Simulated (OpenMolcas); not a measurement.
# C7H14 (cis-1,2-dimethylcyclopentane): levels of theory compared

We compute a comparison of 6 runs (MP2/STO-3G, MP2/3-21G, MP2/6-31G, MP2/6-31G*, RI-MP2/6-31G**, RI-MP2/6-311G**) of C7H14 (cis-1,2-dimethylcyclopentane). 

Program for the calculation: OpenMolcas 26.06.

## (1) The molecule

C7H14 has 21 atoms, charge 0, and is taken as a singlet. As SMILES, `C[C@@H]1CCC[C@@H]1C`. The shape is that of a GFN2-xTB optimisation. This is one conformer, not always the lowest.

Some bond lengths: C1–C2 1.525 Å, C2–C3 1.532 Å, C3–C4 1.536 Å, C4–C5 1.538 Å, C2–C6 1.538 Å, C5–C6 1.535 Å, C6–C7 1.522 Å, C1–H8 1.088 Å, C1–H9 1.086 Å, C1–H10 1.087 Å, C2–H11 1.094 Å, C3–H12 1.091 Å, C3–H13 1.089 Å, C4–H14 1.090 Å, C4–H15 1.090 Å, C5–H16 1.091 Å. Some angles: C1–C2–C3 111.3°, C1–C2–C6 113.8°, C3–C2–C6 101.8°, C2–C3–C4 105.2°, C3–C4–C5 105.9°, C4–C5–C6 105.8°, C2–C6–C5 103.9°, C2–C6–C7 115.6°, C5–C6–C7 113.4°, C1–C2–H11 108.3°.

## (2) A single-point energy at MP2/STO-3G (run 1)

job.inp

```
* C7H14 MP2
&GATEWAY
BasLib = $CurrDir
Coord
21
bohr
C     -0.97213181    -2.48846695    -2.20720011
C      1.08479728    -1.50021578    -0.44586198
C      0.55183782    -2.22296043     2.30622176
C     -1.28491928    -0.19885588     3.28474085
C     -0.98176941     2.08015383     1.50520465
C      1.19549744     1.39975794    -0.28568880
C      1.08086665     2.78934914    -2.80081978
H     -1.06756298    -4.53931112    -2.08404666
H     -2.80807633    -1.72671835    -1.69463080
H     -0.57001699    -1.98825644    -4.15843682
H      2.90089968    -2.26481786    -1.07304319
H      2.30850833    -2.15908769     3.38449949
H     -0.22686162    -4.12092576     2.47442628
H     -3.22175628    -0.89847029     3.24471645
H     -0.85168067     0.30260184     5.23442798
H     -2.70536971     2.38651623     0.41785624
H     -0.58770482     3.81762472     2.53703291
H      2.98210121     1.88921590     0.64067385
H      2.58144148     2.14361083    -4.04945632
H     -0.72508791     2.48944961    -3.73230358
H      1.31700683     4.80978762    -2.49831242
Basis = STO-3G
Group = NoSym
&SEWARD
&SCF
PrOrbitals = 0
&MBPT2
Frozen = 7
```

The basis set STO-3G is read from a file made from the Basis Set Exchange's data (not shown).

Started as:

```console
$ export MOLCAS_MEM=1860
$ pymolcas job.inp > job.log
```

Output:

```text
--- Start Module: gateway ---
[...]
--- Stop Module: gateway /rc=_RC_ALL_IS_WELL_ ---
[...]
      Basis functions           49
[...]
--- Start Module: scf ---
[...]
       Convergence after   8 Iterations
[...]
::    Total SCF energy                               -270.0503321144
[...]
      Total spin, S                                     0.0000000000
[...]
      Total electronic charge=   56.000000
      Total            charge=   -0.000000
[...]
      Dipole Moment (debye):
      Origin of the operator (angstrom)=    0.0400   -0.0084    0.0804
                   X=  5.6932E-02               Y=  1.3063E-02               Z=  1.0810E-02           Total=  5.9404E-02
      Quadrupole Moment (debye*angstrom):
[...]
--- Stop Module: scf /rc=_RC_ALL_IS_WELL_ ---
--- Start Module: mbpt2 ---
[...]
WARNING!
Default frozen orbitals as non valence orbitals is overwritten by user input.
Default values:   7
[...]
       Reference weight ( Cref**2 )         =        0.87835
::    Total MBPT2 energy                             -270.4083087022
[...]
      Total MBPT2 calculations                           0.07      0.08
--- Stop Module: mbpt2 /rc=_RC_ALL_IS_WELL_ ---
[...]
```

Wall time 1.9 s (1 thread of Arm Neoverse V2, shared host); peak memory 0.38 GiB.

## (3) A single-point energy at MP2/3-21G (run 2)

job.input

```
* C7H14 MP2
>>> EXPORT MOLCAS_PRINT=2

&gateway
  baslib=$CurrDir
  coord
  21
  bohr
  C     -0.97213181    -2.48846695    -2.20720011
  C      1.08479728    -1.50021578    -0.44586198
  C      0.55183782    -2.22296043     2.30622176
  C     -1.28491928    -0.19885588     3.28474085
  C     -0.98176941     2.08015383     1.50520465
  C      1.19549744     1.39975794    -0.28568880
  C      1.08086665     2.78934914    -2.80081978
  H     -1.06756298    -4.53931112    -2.08404666
  H     -2.80807633    -1.72671835    -1.69463080
  H     -0.57001699    -1.98825644    -4.15843682
  H      2.90089968    -2.26481786    -1.07304319
  H      2.30850833    -2.15908769     3.38449949
  H     -0.22686162    -4.12092576     2.47442628
  H     -3.22175628    -0.89847029     3.24471645
  H     -0.85168067     0.30260184     5.23442798
  H     -2.70536971     2.38651623     0.41785624
  H     -0.58770482     3.81762472     2.53703291
  H      2.98210121     1.88921590     0.64067385
  H      2.58144148     2.14361083    -4.04945632
  H     -0.72508791     2.48944961    -3.73230358
  H      1.31700683     4.80978762    -2.49831242
  basis=3-21G
  group=NoSym

&seward

&scf
  prorbitals=0

&mbpt2
  frozen=7
```

The basis set 3-21G is read from a file made from the Basis Set Exchange's data (not shown).

Started as:

```console
$ export MOLCAS_MEM=1860
$ pymolcas job.input > job.log
```

Output:

```text
--- Start Module: gateway ---
[...]
--- Stop Module: gateway /rc=_RC_ALL_IS_WELL_ ---
[...]
      Basis functions           91
[...]
--- Start Module: scf ---
[...]
       Convergence after   9 Iterations
[...]
::    Total SCF energy                               -271.7266066552
[...]
      Total spin, S                                     0.0000000000
[...]
      Total electronic charge=   56.000000
      Total            charge=   -0.000000
[...]
      Dipole Moment (debye):
      Origin of the operator (angstrom)=    0.0400   -0.0084    0.0804
                   X=  8.3168E-02               Y=  1.4847E-02               Z=  1.6271E-02           Total=  8.6035E-02
      Quadrupole Moment (debye*angstrom):
[...]
--- Stop Module: scf /rc=_RC_ALL_IS_WELL_ ---
[...]
--- Start Module: mbpt2 ---
[...]
WARNING!
Default frozen orbitals as non valence orbitals is overwritten by user input.
Default values:   7
[...]
       Reference weight ( Cref**2 )         =        0.81008
::    Total MBPT2 energy                             -272.3657467216
[...]
      Total MBPT2 calculations                           0.35      0.39
--- Stop Module: mbpt2 /rc=_RC_ALL_IS_WELL_ ---
[...]
```

It took 5.1 s on 1 thread of Arm Neoverse V2, shared host; peak memory 0.5 GiB.

Runs 3 to 4 aren't shown in full; the table further down has their settings and results.

## (4) A single-point energy at RI-MP2/6-31G(d,p) (RICD fitting, spherical functions) (run 5)

job.input

```
&GATEWAY
 BasLib = $CurrDir
 Coord
 21
 bohr
 C     -0.97213181    -2.48846695    -2.20720011
 C      1.08479728    -1.50021578    -0.44586198
 C      0.55183782    -2.22296043     2.30622176
 C     -1.28491928    -0.19885588     3.28474085
 C     -0.98176941     2.08015383     1.50520465
 C      1.19549744     1.39975794    -0.28568880
 C      1.08086665     2.78934914    -2.80081978
 H     -1.06756298    -4.53931112    -2.08404666
 H     -2.80807633    -1.72671835    -1.69463080
 H     -0.57001699    -1.98825644    -4.15843682
 H      2.90089968    -2.26481786    -1.07304319
 H      2.30850833    -2.15908769     3.38449949
 H     -0.22686162    -4.12092576     2.47442628
 H     -3.22175628    -0.89847029     3.24471645
 H     -0.85168067     0.30260184     5.23442798
 H     -2.70536971     2.38651623     0.41785624
 H     -0.58770482     3.81762472     2.53703291
 H      2.98210121     1.88921590     0.64067385
 H      2.58144148     2.14361083    -4.04945632
 H     -0.72508791     2.48944961    -3.73230358
 H      1.31700683     4.80978762    -2.49831242
 Basis = 6-31Gss
 Group = NoSym
 RICD

&SEWARD

&SCF
 PrOrbitals = 0

&MBPT2
 Frozen = 7
```

The basis set 6-31G** is read from a file made from the Basis Set Exchange's data (not shown).

Started as:

```console
$ export MOLCAS_MEM=1860
$ pymolcas job.input > job.log
```

Output:

```text
--- Start Module: gateway ---
[...]
--- Stop Module: gateway /rc=_RC_ALL_IS_WELL_ ---
[...]
      Basis functions          168
[...]
--- Start Module: scf ---
[...]
       Convergence after  10 Iterations
[...]
::    Total SCF energy                               -273.2515418556
[...]
      Total spin, S                                     0.0000000000
[...]
      Total electronic charge=   56.000000
      Total            charge=   -0.000000
[...]
      Dipole Moment (debye):
      Origin of the operator (angstrom)=    0.0400   -0.0084    0.0804
                   X=  9.6693E-02               Y=  1.0352E-02               Z=  4.0023E-02           Total=  1.0516E-01
      Quadrupole Moment (debye*angstrom):
[...]
--- Stop Module: scf /rc=_RC_ALL_IS_WELL_ ---
[...]
--- Start Module: mbpt2 ---
[...]
WARNING!
Default frozen orbitals as non valence orbitals is overwritten by user input.
Default values:   7
[...]
       Reference weight ( Cref**2 )         =        0.75392
::    Total MBPT2 energy                             -274.2557850861
[...]
--- Stop Module: mbpt2 /rc=_RC_ALL_IS_WELL_ ---
[...]
```

It took 12 s on 1 thread of Arm Neoverse V2, shared host; peak memory 0.11 GiB.

## (5) The energy at RI-MP2/6-311G(d,p) (RICD fitting) (run 6)

job.input

```
&GATEWAY
BasLib=$CurrDir
Coord
21
bohr
C     -0.97213181    -2.48846695    -2.20720011
C      1.08479728    -1.50021578    -0.44586198
C      0.55183782    -2.22296043     2.30622176
C     -1.28491928    -0.19885588     3.28474085
C     -0.98176941     2.08015383     1.50520465
C      1.19549744     1.39975794    -0.28568880
C      1.08086665     2.78934914    -2.80081978
H     -1.06756298    -4.53931112    -2.08404666
H     -2.80807633    -1.72671835    -1.69463080
H     -0.57001699    -1.98825644    -4.15843682
H      2.90089968    -2.26481786    -1.07304319
H      2.30850833    -2.15908769     3.38449949
H     -0.22686162    -4.12092576     2.47442628
H     -3.22175628    -0.89847029     3.24471645
H     -0.85168067     0.30260184     5.23442798
H     -2.70536971     2.38651623     0.41785624
H     -0.58770482     3.81762472     2.53703291
H      2.98210121     1.88921590     0.64067385
H      2.58144148     2.14361083    -4.04945632
H     -0.72508791     2.48944961    -3.73230358
H      1.31700683     4.80978762    -2.49831242
Basis=6-311Gss
Group=NoSym
RICD
&SEWARD
&SCF
PrOrbitals=0
&MBPT2
Frozen=7
```

The basis set 6-311G** is read from a file made from the Basis Set Exchange's data (not shown).

Started as:

```console
$ export MOLCAS_MEM=1860
$ pymolcas job.input > job.log
```

Output:

```text
--- Start Module: gateway ---
[...]
--- Stop Module: gateway /rc=_RC_ALL_IS_WELL_ ---
[...]
      Basis functions          210
[...]
--- Start Module: scf ---
[...]
       Convergence after  10 Iterations
[...]
::    Total SCF energy                               -273.2959902444
[...]
      Total spin, S                                     0.0000000000
[...]
      Total electronic charge=   56.000000
      Total            charge=   -0.000000
[...]
      Dipole Moment (debye):
      Origin of the operator (angstrom)=    0.0400   -0.0084    0.0804
                   X=  1.1609E-01               Y=  5.4005E-03               Z=  2.5805E-02           Total=  1.1905E-01
      Quadrupole Moment (debye*angstrom):
[...]
--- Stop Module: scf /rc=_RC_ALL_IS_WELL_ ---
[...]
--- Start Module: mbpt2 ---
[...]
WARNING!
Default frozen orbitals as non valence orbitals is overwritten by user input.
Default values:   7
[...]
       Reference weight ( Cref**2 )         =        0.73932
::    Total MBPT2 energy                             -274.3576011898
[...]
--- Stop Module: mbpt2 /rc=_RC_ALL_IS_WELL_ ---
[...]
```

Run time: 21 s. Hardware: 1 thread of Arm Neoverse V2, shared host; peak memory 0.2 GiB.

## (6) Overview of the runs

| run | level | integral approximation | energy (Eh) | dipole moment (D) of the reference | HOMO energy (eV) | LUMO energy (eV) | wall time |
| --- | --- | --- | --- | --- | --- | --- | --- |
| 1 | MP2/STO-3G | none | -270.408309 | 0.06 | -10.63 | 15.17 | 1.9 s |
| 2 | MP2/3-21G | none | -272.365747 | 0.09 | -11.58 | 6.53 | 5.1 s |
| 3 | MP2/6-31G | none | -273.758141 | 0.10 | -11.58 | 5.78 | 5.7 s |
| 4 | MP2/6-31G* (spherical functions) | none | -274.141892 | 0.12 | -11.66 | 5.82 | 17 s |
| 5 | RI-MP2/6-31G** (RICD fitting, spherical functions) | RICD | -274.255785 | 0.11 | -11.63 | 5.82 | 12 s |
| 6 | RI-MP2/6-311G** (RICD fitting) | RICD | -274.357601 | 0.12 | -11.69 | 4.05 | 21 s |

## (7) What came out

| quantity | value |
| --- | --- |
| run 6: total energy | -274.35760 Eh |
| run 6: dipole moment (mean-field density) | 0.12 D |
| run 6: HOMO energy (Hartree–Fock orbitals) | -11.69 eV |
| run 6: LUMO energy (Hartree–Fock orbitals) | 4.05 eV |
| run 6: HOMO–LUMO gap (Hartree–Fock orbitals) | 15.74 eV |
| run 6: correlation energy (7 core orbitals frozen) | -1061.6 mEh |

In words: In run 1 the basis is minimal, so the values are rough. All runs together took 62 s, the longest 21 s.
